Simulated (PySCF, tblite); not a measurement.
**C5H7Se−: geometry, infrared bands and NMR shifts**

What infrared bands and NMR shifts should C5H7Se− (`C=CC/C=C/[Se-]`) show?

Programs: tblite 0.8.0 and PySCF 2.14.0, with density-fitted response routines of our own. Each step states its level of theory. These are calculated values for one molecule in the gas phase, unless marked as measured. Atoms count from 0, in the outputs and in this text.

### 1 Starting geometry

13 atoms, charge -1, multiplicity 1; geometry from: force field or distance geometry start.

Bonds of the start (Å): C0–C1 1.33, C1–C2 1.49, C2–C3 1.51, C3–C4 1.34, C4–Se5 2.15, C0–H6 1.10, C0–H7 1.09, C1–H8 1.09, C2–H9 1.10, C2–H10 1.12, C3–H11 1.08, C4–H12 1.07.

### 2 Optimising the geometry with GFN2-xTB

What the job is given:

```
{"job": {"kind": "relax", "xc": "GFN2-xTB", "basis": "xTB"}, "charge": -1, "multiplicity": 1}
C     -2.138400     0.396300     0.464800
C     -1.227500     0.143800    -0.463800
C     -0.106300    -0.816300    -0.286500
C      1.138700     0.015300    -0.459000
C      2.006000     0.062700     0.559500
Se     3.780100     1.249900     0.270800
H     -2.914700     1.129100     0.217500
H     -2.153000    -0.080300     1.445300
H     -1.290500     0.676200    -1.407100
H     -0.133900    -1.314100     0.694800
H     -0.098100    -1.538500    -1.149000
H      1.326300     0.543900    -1.376900
H      1.807000    -0.467600     1.471900
```

Run with:

```sh
$ OMP_NUM_THREADS=1 python probes_run.py task.json out
```

The driver reads the jobs from task.json and runs them one after another.

Log:

```text
step      E/eV     max force
  0    -479.13831    2.604
  1    -479.35285    2.331
  2    -479.62083    1.424
  3    -479.70710    1.350
  4    -479.74762    0.586
  5    -479.76426    0.503
  6    -479.77888    0.366
  7    -479.78654    0.289
  8    -479.78961    0.155
  9    -479.79151    0.127
 10    -479.79299    0.104
 11    -479.79430    0.104
 12    -479.79506    0.066
 13    -479.79539    0.046
 14    -479.79566    0.046
 15    -479.79601    0.065
 16    -479.79635    0.054
 17    -479.79658    0.035
 18    -479.79674    0.039
 19    -479.79694    0.046
 20    -479.79724    0.062
 21    -479.79758    0.052
 22    -479.79782    0.034
 23    -479.79799    0.034
 24    -479.79815    0.035
 25    -479.79832    0.033
 26    -479.79846    0.026
 27    -479.79853    0.018
 28    -479.79859    0.018
 29    -479.79866    0.024
 30    -479.79875    0.027
 31    -479.79883    0.021
 32    -479.79890    0.021
 33    -479.79896    0.027
 34    -479.79901    0.025
 35    -479.79906    0.017
 36    -479.79909    0.012
 37    -479.79911    0.011
 38    -479.79913    0.013
 39    -479.79914    0.011
 40    -479.79915    0.009
```

Step by step: (not every step is listed)

```
step  energy from step 0 (eV)  largest force (eV/Å)
   0                   0.0000                2.6044
   1                  -0.2145                2.3313
   2                  -0.4825                1.4241
   3                  -0.5688                1.3499
   4                  -0.6093                0.5857
   5                  -0.6259                0.5028
   6                  -0.6406                0.3657
   7                  -0.6482                0.2888
   8                  -0.6513                0.1550
  10                  -0.6547                0.1040
  12                  -0.6567                0.0661
  14                  -0.6574                0.0463
  16                  -0.6580                0.0538
  18                  -0.6584                0.0393
  20                  -0.6589                0.0624
  22                  -0.6595                0.0341
  24                  -0.6598                0.0354
  26                  -0.6601                0.0258
  28                  -0.6603                0.0185
  30                  -0.6604                0.0269
  32                  -0.6606                0.0212
  34                  -0.6607                0.0254
  35                  -0.6608                0.0166
  36                  -0.6608                0.0117
  37                  -0.6608                0.0111
  38                  -0.6608                0.0134
  39                  -0.6608                0.0114
  40                  -0.6608                0.0086
```

Distances of close pairs at the start and the end, largest changes first:

```
  bond  before (Å)  after (Å)  change (Å)
C4–Se5       2.154      1.871      -0.283
C2–H10       1.125      1.099      -0.026
 C0–H6       1.096      1.079      -0.017
 C3–C4       1.339      1.325      -0.014
 C0–H7       1.090      1.079      -0.012
C4–H12       1.074      1.085      +0.011
 C2–H9       1.101      1.093      -0.008
 C1–C2       1.487      1.494      +0.007
```

The next job starts from the end point, and lists it.

### 3 Vibrational analysis with GFN2-xTB

What the job is given:

```
{"job": {"kind": "ir", "xc": "GFN2-xTB", "basis": "xTB"}, "charge": -1, "multiplicity": 1}
C     -2.161545     0.395872     0.453903
C     -1.266040     0.145135    -0.484206
C     -0.096641    -0.771126    -0.328799
C      1.183641     0.011681    -0.458582
C      2.070583     0.130817     0.518360
Se     3.679584     1.078423     0.397413
H     -2.969868     1.095137     0.307154
H     -2.117251    -0.081992     1.419875
H     -1.327612     0.651889    -1.440478
H     -0.132072    -1.268758     0.643381
H     -0.134269    -1.536710    -1.115899
H      1.351568     0.499919    -1.408067
H      1.915533    -0.349799     1.478218
```

Log:

```text
mode    cm-1     km/mol
  1      45.1      1.25
  2      95.7      0.96
  3     136.8      1.74
  4     209.9      0.87
  5     313.8      2.17
  6     340.7      4.86
  7     426.3      0.45
  8     628.4      5.50
  9     687.8      4.64
 10     716.9     19.01
 11     869.0     30.58
 12     921.9      4.79
 13     946.9      2.38
 14     970.7     12.87
 15    1019.2      6.57
 16    1058.5     28.95
 17    1098.3      1.76
 18    1184.4     15.95
 19    1211.6     68.10
 20    1261.8     16.93
 21    1287.3      3.58
 22    1304.5      4.91
 23    1422.2     14.61
 24    1468.9      1.06
 25    1647.9    133.35
 26    1711.0     57.65
 27    2874.8    103.90
 28    2967.7     29.87
 29    2991.7     92.43
 30    3035.7     48.08
 31    3070.7     60.80
 32    3078.3     51.72
 33    3099.3     99.30
```

The strongest bands and the atoms that carry them (share of the mass-weighted mode):

```
cm⁻¹  km/mol                         atoms
1212    68.1  H12 34 %, H10 32 %, H11 18 %
1648   133.3              C3 54 %, C4 40 %
1711    57.6              C1 51 %, C0 41 %
2875   103.9                      H10 93 %
2992    92.4                      H12 91 %
3071    60.8                      H11 92 %
3078    51.7              H6 67 %, H7 28 %
3099    99.3              H7 65 %, H6 24 %
```

### 4 Shielding tensors: PBE0/pcSseg-1

Settings changed since step 3:

```diff
@@ -1,2 +1,2 @@
-{"job": {"kind": "ir", "xc": "GFN2-xTB", "basis": "xTB"}, "charge": -1, "multiplicity": 1}
+{"job": {"kind": "nmr", "xc": "PBE0", "basis": "pcSseg-1"}, "charge": -1, "multiplicity": 1}
 C     -2.161545     0.395872     0.453903
```

Method: GIAO PBE0/pcSseg-1 NMR shielding, non-relativistic, gas phase.

Log:

```text
coarse grid: 50536 points
cycle   1  E = -2595.4056193459  dE = -4.048e-01  |g| = 7.280e-01  |ddm| = 3.398e+00
cycle   2  E = -2595.4414081608  dE = -3.579e-02  |g| = 4.056e-01  |ddm| = 1.483e+00
cycle   3  E = -2595.4785044291  dE = -3.710e-02  |g| = 1.436e-01  |ddm| = 7.070e-01
cycle   4  E = -2595.4830475683  dE = -4.543e-03  |g| = 4.698e-02  |ddm| = 1.899e-01
cycle   5  E = -2595.4836715080  dE = -6.239e-04  |g| = 1.736e-02  |ddm| = 7.850e-02
cycle   6  E = -2595.4837229226  dE = -5.141e-05  |g| = 1.242e-03  |ddm| = 1.497e-02
cycle   7  E = -2595.4837231509  dE = -2.283e-07  |g| = 1.161e-03  |ddm| = 4.418e-03
final grid: 106720 points
cycle   8  E = -2595.4837132127  dE =  5.735e-07  |g| = 1.965e-03  |ddm| = 4.183e-03
cycle   9  E = -2595.4837110189  dE =  2.194e-06  |g| = 3.488e-03  |ddm| = 6.626e-03
cycle  10  E = -2595.4837141931  dE = -3.174e-06  |g| = 2.689e-04  |ddm| = 4.115e-03
cycle  11  E = -2595.4837142098  dE = -1.668e-08  |g| = 3.003e-05  |ddm| = 2.420e-04
cycle  12  E = -2595.4837142100  dE = -2.301e-10  |g| = 5.955e-06  |ddm| = 3.403e-05
converged SCF energy = -2595.4837142100

GIAO shielding tensors (ppm)
atom      isotropic    diamagn.    paramagn.     s11        s22        s33       span
  0 C       80.131     254.163    -174.032    -20.593    105.064    155.922    176.514
  1 C       34.316     256.565    -222.250    -93.400     42.191    154.156    247.556
  2 C      137.303     245.447    -108.144    119.418    138.635    153.854     34.436
  3 C       74.879     255.063    -180.184    -27.703    124.634    127.706    155.409
  4 C       19.729     249.645    -229.915   -106.019     23.146    142.060    248.079
  5 Se    1613.994    3000.665   -1386.671   1080.760   1578.409   2182.813   1102.053
  6 H       27.353      30.038      -2.685     24.991     25.974     31.093      6.102
  7 H       27.110      32.361      -5.252     24.478     26.064     30.786      6.308
  8 H       25.715      32.148      -6.432     22.473     25.675     28.997      6.524
  9 H       29.124      32.642      -3.518     26.453     30.175     30.743      4.290
 10 H       28.659      30.291      -1.632     24.705     28.053     33.219      8.515
 11 H       26.399      32.261      -5.862     23.357     25.379     30.462      7.105
 12 H       23.748      31.370      -7.622     19.084     20.469     31.691     12.608
```

Run time: 20 s. Hardware: 1 thread of Arm Neoverse V1, shared host; peak memory 0.79 GiB.

The references, computed at this level on geometries of the same kind, shield at (ppm): 1H TMS 31.72, 13C TMS 186.9, 77Se Me2Se 1758. Their shielding less the atom's gives the shift. The references are single molecules in the gas phase. Atoms listed in one row are averaged.

```
  atoms                         environment  σ (ppm)  δ (ppm)
     C4                           alkene CH     19.7    167.2
     C1                           alkene CH     34.3    152.6
     C3                           alkene CH     74.9    112.0
     C0                terminal =CH2 carbon     80.1    106.8
     C2                     allylic sp3 CH2    137.3     49.6
    H12            hydrogen on an alkene CH    23.75     7.97
     H8            hydrogen on an alkene CH    25.72     6.00
    H11            hydrogen on an alkene CH    26.40     5.32
     H7  hydrogen on a terminal =CH2 carbon    27.11     4.61
     H6  hydrogen on a terminal =CH2 carbon    27.35     4.36
H9, H10      hydrogen on an allylic sp3 CH2    28.89     2.83
    Se5                selenium bonded to C     1614      144
```

The run also stored atomic charges by several schemes (e):

```
atoms  Mulliken    IAO  Hirshfeld  ESP fit
   C0     -0.19  -0.36      -0.15    -0.62
   C1     -0.20  -0.10      -0.04     0.02
   C2     -0.13  -0.25      -0.09    -0.05
   C3     -0.18  -0.25      -0.13     0.10
   C4     -0.20  -0.26      -0.13    -0.47
  Se5     -0.64  -0.62      -0.62    -0.70
```

Mayer bond orders: C0–C1 1.97, C1–C2 1.02, C2–C3 1.01, C3–C4 1.72, C4–Se5 1.19.

### 5 Outcome

```
                                                              quantity                                   value
                             strongest single infrared mode (GFN2-xTB)                   1648 cm⁻¹, 133 km/mol
                                          zero-point energy (GFN2-xTB)                           63.0 kcal/mol
                                13C shifts against TMS (PBE0/pcSseg-1)    167.2, 152.6, 112.0, 106.8, 49.6 ppm
1H shifts against TMS (PBE0/pcSseg-1, means over atoms taken as alike)  7.97, 6.00, 5.32, 4.61, 4.36, 2.83 ppm
                             77Se shifts against Me2Se (PBE0/pcSseg-1)                                 144 ppm
```

**Reading.** Relaxing lowered the energy by 0.661 eV in 40 steps; the close pair that moved most is C4–Se5, from 2.154 to 1.871 Å. No mode is imaginary among the 33: a minimum at this level. The strongest single mode, at 1648 cm⁻¹, moves mainly C3 and C4. GFN2-xTB is a fitted tight-binding method: band positions and strengths are rough. Its intensities can rank the bands wrongly. At PBE0/pcSseg-1: Shielding is most anisotropic at Se5 (span 1102 ppm, paramagnetic term -1387 ppm). Spin-orbit coupling is left out, which matters for shieldings and couplings at and beside the heavy atoms. At PBE0/pcSseg-1 the HOMO lies above zero (+0.25 eV), as often for anions in the gas phase: self-interaction error lifts it, or the electron is held by the finite basis alone; counter-ions and solvent are missing.
